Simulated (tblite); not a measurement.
# C3H5N (1-azetine): GFN1-xTB

What is the electronic atomisation energy of C3H5N (1-azetine) at GFN1-xTB? 

The calculation is run with tblite 0.8.0.

14 further runs of the same task are left out: 14 set aside as unsound or not needed.

## (1) Starting point

C3H5N: 9 atoms, total charge 0, spin state singlet. SMILES: `C1=NCC1`. The shape is that of a GFN2-xTB optimisation.

Bond lengths: C1–N2 1.278 Å, N2–C3 1.475 Å, C1–C4 1.492 Å, C3–C4 1.548 Å, C1–H5 1.077 Å, C3–H6 1.088 Å, C3–H7 1.088 Å, C4–H8 1.088 Å, C4–H9 1.089 Å. Some angles: C1–N2–C3 91.7°, N2–C1–C4 98.7°, N2–C3–C4 88.3°, C1–C4–C3 81.2°, N2–C1–H5 127.7°, C4–C1–H5 133.6°, N2–C3–H6 112.4°, N2–C3–H7 112.5°, C4–C3–H6 116.0°, C4–C3–H7 116.1°.

## (2) Energy and gradient at GFN1-xTB

calc.py

```python
import json
import numpy as np
from ase import Atoms
from tblite.ase import TBLite
from ase.units import kcal, mol as mol_
from ase.units import Debye

atoms = Atoms(
    symbols=["C", "N", "C", "C", "H", "H", "H", "H", "H"],
    positions=[
        [-0.755540, 0.505950, -0.710110],
        [0.424520, 0.976990, -0.847870],
        [0.953440, 0.073320, 0.190830],
        [-0.475710, -0.496350, 0.359610],
        [-1.646220, 0.794550, -1.242750],
        [1.699230, -0.616590, -0.199330],
        [1.357170, 0.612540, 1.045720],
        [-0.607240, -1.540490, 0.082010],
        [-0.949650, -0.309930, 1.321900],
    ],
)
start = atoms.get_positions()

atoms.calc = TBLite(method="GFN1-xTB", accuracy=0.1, spin_polarization=1.0)
print(f"Potential energy: {atoms.get_potential_energy() / (kcal / mol_):.6f} kcal/mol")
print(f"Dipole: {np.linalg.norm(atoms.get_dipole_moment()) / Debye:.4f} D")
for a, q in zip(atoms, atoms.get_charges()):
    print(f"{a.symbol}{a.index + 1} {q:+.4f}")
print("Forces (eV/angstrom):")
for a, F in zip(atoms, atoms.get_forces()):
    print(f"{a.symbol:<2} {F[0]:11.6f} {F[1]:11.6f} {F[2]:11.6f}")
json.dump(dict(energy=atoms.get_potential_energy(), forces=atoms.get_forces().tolist(), dipole=atoms.get_dipole_moment().tolist(), charges=atoms.get_charges().tolist(),
               symbols=atoms.get_chemical_symbols(), start=start.tolist(), final=atoms.positions.tolist()), open("results.json", "w"))
```

The run is started by

```
$ python calc.py
```

Standard output:

```text
------------------------------------------------------------
  cycle        total energy    energy error   density error
------------------------------------------------------------
      1     -12.06335264934  -1.2220506E+01   4.3487272E-01
      2     -12.15416544338  -9.0812794E-02   2.6560151E-01
      3     -12.15881948254  -4.6540392E-03   1.3286441E-01
      4     -12.16723838273  -8.4189002E-03   1.1982829E-02
      5     -12.16758850766  -3.5012493E-04   7.7334411E-04
      6     -12.16758955870  -1.0510420E-06   2.4692651E-04
      7     -12.16758969171  -1.3300177E-07   1.1386822E-04
      8     -12.16758972262  -3.0911361E-08   1.2182158E-05
      9     -12.16758972275  -1.3068480E-10   7.0836907E-06
     10     -12.16758972283  -8.4313001E-11   2.5613636E-07
------------------------------------------------------------

 total:                                   0.004 sec
Potential energy: -7635.277825 kcal/mol
Dipole: 2.6747 D
C1 +0.1581
N2 -0.3373
C3 +0.0890
C4 -0.0805
H5 +0.0256
H6 +0.0324
H7 +0.0323
H8 +0.0402
H9 +0.0402
Forces (eV/angstrom):
C    -0.236751    0.097773   -0.160680
N     0.089420   -0.086834    0.107535
C     0.144236   -0.152691    0.193073
C     0.177022    0.150660   -0.084472
H    -0.201845    0.033301   -0.088611
H     0.035897   -0.045114   -0.078178
H    -0.001725    0.082268    0.048740
H     0.007559   -0.082340   -0.009713
H    -0.013814    0.002976    0.072307
```

Run time: 0.21 s. Hardware: 1 thread of Intel Xeon at 2.70GHz, shared host.

## (3) The C atom: a single-point energy at GFN1-xTB

job.py

```python
import json
import numpy as np
from tblite.interface import Calculator

symbols = ["C"]
numbers = np.array([6])
positions = np.array([  # bohr
    [0.000000, 0.000000, 0.000000],
])

xtb = Calculator("GFN1-xTB", numbers, positions, charge=0, uhf=2)
xtb.set("accuracy", 0.1)
xtb.add("spin-polarization", 1.0)
sp = xtb.singlepoint()

print(f"E(total): {sp.get('energy') * 27.211386:.8f} eV")
eps = np.atleast_2d(sp.get("orbital-energies")) * 27.211386
occ = np.atleast_2d(sp.get("orbital-occupations"))
filled = occ.sum(axis=0) if eps.shape[0] == 1 else occ[0]
homo = np.nonzero(filled > 0.5)[0].max()
print("  MO   occupation   energy/eV")
for i in range(max(0, homo - 4), min(eps.shape[1], homo + 5)):
    print(f"{i + 1:4d} {filled[i]:10.4f} {eps[0, i]:12.4f}")
mu = sp.get("dipole") * 2.541746
print(f"Dipole moment: {np.linalg.norm(mu):.4f} D, components " + " ".join(f"{c:.4f}" for c in mu))
q = sp.get("charges")
print("Charges:", " ".join(f"{s}{i + 1}={c:+.4f}" for i, (s, c) in enumerate(zip(symbols, q))))
out = {k: np.asarray(sp.get(k)).tolist() for k in ("energy", "gradient", "charges", "dipole", "orbital-energies", "orbital-occupations")}
out.update(symbols=symbols, positions=(positions * 0.529177210903).tolist())
json.dump(out, open("results.json", "w"))
```

Run the same way, it converges to -1.78467 Eh (log not shown).

## (4) The H atom: a single-point energy at GFN1-xTB

xtb_job.py

```python
# GFN1-xTB single point
import json
import numpy as np
from tblite.interface import Calculator
from tblite.interface import symbols_to_numbers

geometry = """
H      0.000000     0.000000     0.000000
"""
lines = [l.split() for l in geometry.strip().splitlines()]
symbols = [l[0] for l in lines]
numbers = np.array(symbols_to_numbers(symbols))
positions = np.array([l[1:4] for l in lines], float) / 0.52917721

xtb = Calculator("GFN1-xTB", numbers, positions, charge=0, uhf=1)
xtb.set("verbosity", 0)
xtb.set("accuracy", 0.1)
xtb.add("spin-polarization", 1.0)
res = xtb.singlepoint()

print(f"Energy: {res.get('energy') * 627.5095:.8f} kcal/mol")
eps = np.atleast_2d(res.get("orbital-energies")) * 27.211386
occ = np.atleast_2d(res.get("orbital-occupations"))
filled = occ.sum(axis=0) if eps.shape[0] == 1 else occ[0]
homo = np.nonzero(filled > 0.5)[0].max()
print(f"HOMO {eps[0, homo]:.4f} eV")
if homo + 1 < eps.shape[1]:
    print(f"LUMO {eps[0, homo + 1]:.4f} eV, gap {eps[0, homo + 1] - eps[0, homo]:.4f} eV")
mu = res.get("dipole") * 2.541746
print(f"dipole: {np.linalg.norm(mu):.4f} D, components " + " ".join(f"{c:.4f}" for c in mu))
q = res.get("charges")
print("Charges:", " ".join(f"{s}{i + 1}={c:+.4f}" for i, (s, c) in enumerate(zip(symbols, q))))
out = {k: np.asarray(res.get(k)).tolist() for k in ("energy", "gradient", "charges", "dipole", "orbital-energies", "orbital-occupations")}
out.update(symbols=symbols, positions=(positions * 0.529177210903).tolist())
json.dump(out, open("results.json", "w"))
```

The run is started by

```
$ python xtb_job.py
```

Standard output:

```text
Energy: -274.37349277 kcal/mol
HOMO -12.8725 eV
LUMO -4.1209 eV, gap 8.7516 eV
dipole: 0.0000 D, components 0.0000 0.0000 0.0000
Charges: H1=+0.0000
```

Run time: 0.14 s. Hardware: 1 thread of Intel Xeon at 2.70GHz, shared host.

## (5) The N atom: a single-point energy at GFN1-xTB

job.py

```python
import json
import numpy as np
from ase import Atoms
from ase.units import Bohr
from tblite.ase import TBLite
from ase.units import kcal, mol as mol_
from ase.units import Debye

atoms = Atoms(["N"], positions=Bohr * np.array([
    [0.000000, 0.000000, 0.000000],
]))
start = atoms.get_positions()

atoms.calc = TBLite(
    method="GFN1-xTB",
    multiplicity=4,
    accuracy=0.1,
    spin_polarization=1.0,
)
print(f"E: {atoms.get_potential_energy() / (kcal / mol_):.6f} kcal/mol")
print(f"Dipole: {np.linalg.norm(atoms.get_dipole_moment()) / Debye:.4f} D")
for a, q in zip(atoms, atoms.get_charges()):
    print(f"{a.symbol}{a.index + 1} {q:+.4f}")
json.dump(dict(energy=atoms.get_potential_energy(), forces=atoms.get_forces().tolist(), dipole=atoms.get_dipole_moment().tolist(), charges=atoms.get_charges().tolist(),
               symbols=atoms.get_chemical_symbols(), start=start.tolist(), final=atoms.positions.tolist()), open("results.json", "w"))
```

Run the same way, it converges to -3.00978 Eh (log not shown).

## (6) Results

At GFN1-xTB:

```
                                     quantity         value
                       molecule: total energy  -12.16759 Eh
                      molecule: dipole moment        2.67 D
           molecule: largest force on an atom    0.302 eV/Å
                         C atom: total energy   -1.78467 Eh
                        C atom: dipole moment        0.00 D
C atom: HOMO energy (as the program lists it)     -11.29 eV
             C atom: largest force on an atom    0.000 eV/Å
                         H atom: total energy   -0.43724 Eh
                        H atom: dipole moment        0.00 D
H atom: HOMO energy (as the program lists it)     -12.87 eV
             H atom: largest force on an atom    0.000 eV/Å
                         N atom: total energy   -3.00978 Eh
                        N atom: dipole moment        0.00 D
             N atom: largest force on an atom    0.000 eV/Å
                electronic atomisation energy     44.017 eV
```

In words: Taking the molecule apart into free atoms costs 44.02 eV (4247 kJ/mol), before zero-point energy and without spin-orbit coupling. The largest force (molecule) is 0.30 eV/Å: the shape isn't a stationary point for this species at this level. Tight-binding and semi-empirical models aren't fitted to free atoms, so this value can be far from the true one.
